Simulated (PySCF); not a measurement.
**Solver options tried on SrGa**

Aim: find out which solver settings change the answer for SrGa.

The runs use PySCF 2.14.0; method and basis as typed in the scripts.

6 further runs of the same task are left out: 1 for a known fault of the program, 5 that didn't finish.

### Step 1. Starting geometry

SrGa: 2 atoms, charge 0, spin multiplicity 2.

Bond lengths: Sr1–Ga2 2.915 Å.

### Step 2. Base script

input.py

```python
from pyscf import gto, scf, mp

mol = gto.M(
    atom='Sr 0 0 0; Ga 0 0 2.915',
    basis='lanl2dz',
    ecp={'Sr': 'lanl2dz', 'Ga': 'lanl2dz'},
    charge=0,
    spin=1,
    verbose=4,
)
mf = scf.UHF(mol)
mf.kernel()
mp.MP2(mf).kernel()
mf.dip_moment()
print('orbital energies (hartree):', [e[max(0, n-3):n+3].round(4) for e, n in zip(mf.mo_energy, mol.nelec)])
```

Launch:

```sh
$ python input.py
```

The log of this run is left out.

Base result: E(SCF) = -31.906605 Eh, E(MP2) − E(SCF) = -0.03630 Eh, ⟨S²⟩ = 0.767, μ = 8.80 D (of the SCF density).

The bond length is a typed value, not an optimised one.

### Step 3. Second-order solver on

Variant 1 changes second-order solver: off → on.

Edit input.py of step 2 so:

```diff
@@ -11,2 +11,3 @@
 mf = scf.UHF(mol)
+mf = mf.newton()
 mf.kernel()
```

Launch:

```sh
$ python input.py
```

What it wrote:

```text
PySCF version 2.14.0

[INPUT] verbose = 4
[INPUT] num. atoms = 2
[INPUT] num. electrons = 13
[INPUT] charge = 0
[INPUT] spin (= nelec alpha-beta = 2S) = 1
[INPUT] symmetry False subgroup None
[INPUT] Mole.unit = angstrom
[INPUT] Symbol           X                Y                Z      unit          X                Y                Z       unit  Magmom
[INPUT]  1 Sr     0.000000000000   0.000000000000   0.000000000000 AA    0.000000000000   0.000000000000   0.000000000000 Bohr   0.0
[INPUT]  2 Ga     0.000000000000   0.000000000000   2.915000000000 AA    0.000000000000   0.000000000000   5.508551653107 Bohr   0.0

nuclear repulsion = 5.44607764240137
number of shells = 9
number of NR pGTOs = 35
number of NR cGTOs = 20
basis = lanl2dz
ecp = {'Sr': 'lanl2dz', 'Ga': 'lanl2dz'}

******** <class 'pyscf.soscf.newton_ah.SecondOrderUHF'> ********
method = SecondOrderUHF
initial guess = minao
damping factor = 0
level_shift factor = 0
DIIS = <class 'pyscf.scf.diis.CDIIS'>
diis_start_cycle = 1
diis_space = 8
diis_damp = 0
SCF conv_tol = 1e-09
SCF conv_tol_grad = None
SCF max_cycles = 50
direct_scf = True
direct_scf_tol = 1e-13
number electrons alpha = 7  beta = 6
******** <class 'pyscf.scf.uhf.UHF'> Newton solver flags ********
SCF tol = 1e-09
conv_tol_grad = None
max. SCF cycles = 50
direct_scf = True
direct_scf_tol = 1e-13
max_cycle_inner = 12
max_stepsize = 0.05
ah_start_tol = 1e+09
ah_level_shift = 0
ah_conv_tol = 1e-12
ah_lindep = 1e-14
ah_start_cycle = 1
ah_max_cycle = 40
ah_grad_trust_region = 2.5
kf_interval = 4
kf_trust_region = 5
canonicalization = True
Set conv_tol_grad to 3.16228e-05
[... the frontier-level lines of each cycle are left out ...]

Initial guess E= -31.5229036898435  |g|= 0.453394
macro= 0  E= -31.8544736454999  delta_E= -0.33157  |g|= 0.218302  3 KF 18 JK
macro= 1  E= -31.9162727644702  delta_E= -0.0617991  |g|= 0.081104  4 KF 21 JK
macro= 2  E= -31.9238086739917  delta_E= -0.00753591  |g|= 0.000193229  4 KF 18 JK
macro= 3  E= -31.9238086854448  delta_E= -1.14532e-08  |g|= 5.4979e-05  1 KF 6 JK
macro= 4  E= -31.9238086854448  delta_E= 0  |g|= 7.93283e-06  1 KF 2 JK
Canonicalize SCF orbitals
macro X = 5  E=-31.9238086854448  |g|= 7.93283e-06  total 14 KF 71 JK
converged SCF energy = -31.9238086854448  <S^2> = 1.5491116  2S+1 = 2.6826193

******** <class 'pyscf.mp.ump2.UMP2'> ********
nocc = (np.int64(7), np.int64(6)), nmo = (20, 20)
E(UMP2) = -31.9427013475028  E_corr = -0.0188926620579643
E(SCS-UMP2) = -31.9437692216966  E_corr = -0.0199605362517356
E_corr(same-spin) = -0.00312768255902492
E_corr(oppo-spin) = -0.0157649794989394
Dipole moment(X, Y, Z, Debye):  0.00006,  0.00005, -8.34260
orbital energies (hartree): [array([-0.4648, -0.1917, -0.1876, -0.0534,  0.0204,  0.0269]), array([-1.1817, -0.3513, -0.1349, -0.0748,  0.0021,  0.0484])]
```

Wall time 1.4 s (1 thread, shared host).

Outcome: E(SCF) = -31.923809 Eh (-0.4681 eV from the base), 5 macro-iterations, E(MP2) − E(SCF) = -0.01889 Eh, ⟨S²⟩ = 1.549, μ = 8.34 D (of the SCF density).

⟨S²⟩ = 1.55 against 0.75 for a pure state: the determinant is spin-contaminated.

### Step 4. Damping 0.2

Variant 2 changes damping: none → 0.2.

Edit input.py of step 2 so:

```diff
@@ -11,2 +11,4 @@
 mf = scf.UHF(mol)
+mf.damp = 0.2
+mf.diis_start_cycle = 8
 mf.kernel()
```

Launch:

```sh
$ python input.py
```

What it wrote:

```text
[... 20 set-up lines left out, the same as in an earlier log ...]
******** <class 'pyscf.scf.uhf.UHF'> ********
method = UHF
[... 1 set-up line left out, the same as in an earlier log ...]
damping factor = 0.2
[... 2 set-up lines left out, the same as in an earlier log ...]
diis_start_cycle = 8
[... 8 set-up lines left out, the same as in an earlier log ...]
Set gradient conv threshold to 3.16228e-05
init E= -24.3372427767833
[... the frontier-level lines of each cycle are left out ...]

cycle= 1 E= -31.5229036898435  delta_E= -7.19  |g|= 0.453  |ddm|= 3.74
cycle= 2 E= -31.8657182707197  delta_E= -0.343  |g|= 0.152  |ddm|=  2.9
cycle= 3 E= -31.9017467032573  delta_E= -0.036  |g|= 0.0317  |ddm|= 0.465
cycle= 4 E= -31.9046441728717  delta_E= -0.0029  |g|= 0.0149  |ddm|= 0.14
cycle= 5 E= -31.9054086683591  delta_E= -0.000764  |g|= 0.00844  |ddm|= 0.0672
cycle= 6 E= -31.9057985220404  delta_E= -0.00039  |g|= 0.00671  |ddm|= 0.0389
cycle= 7 E= -31.906121300081  delta_E= -0.000323  |g|= 0.00657  |ddm|= 0.0293
cycle= 8 E= -31.9065641888568  delta_E= -0.000443  |g|= 0.0073  |ddm|= 0.0346
cycle= 9 E= -31.9071377368003  delta_E= -0.000574  |g|= 0.00855  |ddm|= 0.0379
cycle= 10 E= -31.9055853240516  delta_E= 0.00155  |g|= 0.00448  |ddm|= 0.135
cycle= 11 E= -31.9057020813509  delta_E= -0.000117  |g|= 0.00386  |ddm|= 0.0356
cycle= 12 E= -31.9059046498098  delta_E= -0.000203  |g|= 0.00345  |ddm|= 0.0318
cycle= 13 E= -31.9063339781019  delta_E= -0.000429  |g|= 0.00269  |ddm|= 0.078
cycle= 14 E= -31.9065659312411  delta_E= -0.000232  |g|= 0.00135  |ddm|= 0.0743
cycle= 15 E= -31.9065677584952  delta_E= -1.83e-06  |g|= 0.00144  |ddm|= 0.0139
cycle= 16 E= -31.9065980030533  delta_E= -3.02e-05  |g|= 0.000781  |ddm|= 0.0489
cycle= 17 E= -31.9065921870909  delta_E= 5.82e-06  |g|= 0.000847  |ddm|= 0.034
cycle= 18 E= -31.9066044939771  delta_E= -1.23e-05  |g|= 0.000121  |ddm|= 0.0191
cycle= 19 E= -31.906604617122  delta_E= -1.23e-07  |g|= 7.02e-05  |ddm|= 0.00107
cycle= 20 E= -31.906604693811  delta_E= -7.67e-08  |g|= 6.13e-06  |ddm|= 0.00151
cycle= 21 E= -31.9066046941509  delta_E= -3.4e-10  |g|= 5.85e-06  |ddm|= 6.53e-05
Extra cycle  E= -31.9066046952491  delta_E= -1.1e-09  |g|= 1.21e-05  |ddm|= 6.41e-05
converged SCF energy = -31.9066046952491  <S^2> = 0.76730791  2S+1 = 2.0172337

******** <class 'pyscf.mp.ump2.UMP2'> ********
nocc = (np.int64(7), np.int64(6)), nmo = (20, 20)
E(UMP2) = -31.9429042072753  E_corr = -0.0362995120262516
E(SCS-UMP2) = -31.9454105073525  E_corr = -0.0388058121034148
E_corr(same-spin) = -0.0054849257631775
E_corr(oppo-spin) = -0.0308145862630741
Dipole moment(X, Y, Z, Debye): -0.00026, -0.00019, -8.79697
orbital energies (hartree): [array([-0.434 , -0.18  , -0.1348, -0.0705,  0.0175,  0.0289]), array([-1.1765, -0.3915, -0.1321, -0.0598,  0.0099,  0.0396])]
```

Wall time 1.4 s (1 thread, shared host).

Outcome: E(SCF) = -31.906605 Eh (no change), 21 cycles, E(MP2) − E(SCF) = -0.03630 Eh, ⟨S²⟩ = 0.767, μ = 8.80 D (of the SCF density).

The script also starts DIIS later, which adds to the count of cycles.

### Step 5. Comparison

```csv
run,E(SCF) (hartree),from base (eV),cycles,"gap, α spin (eV)",SCF dipole (D),after the SCF
base,-31.906605,0,19,1.75,8.80,MP2 correlation -0.988 eV
second-order solver on,-31.923809,-0.4681,5 macro,3.65,8.34,MP2 correlation -0.514 eV
damping 0.2,-31.906605,0.0000,21,1.75,8.80,MP2 correlation -0.988 eV
```

Wall time on 1 thread, shared host, start-up included: base 1.5 s; second-order solver on 1.4 s; damping 0.2 1.4 s.

Distance from each run's final energy (log10 hartree) by cycle:

```csv
run,cycle 1,cycle 2,cycle 3,cycle 5,cycle 8,cycle 12
base,-0.4,-1.3,-2.1,-3.1,-3.0,-5.2
second-order solver on,-1.2,-2.1,-7.9,< -11,done,done
damping 0.2,-0.4,-1.4,-2.3,-2.9,-4.4,-3.2
```

The SCF energy stays the same, to the digits that matter, with damping 0.2. With second-order solver on the SCF ends in another solution, 0.47 eV lower: the path to self-consistency decides the state here.
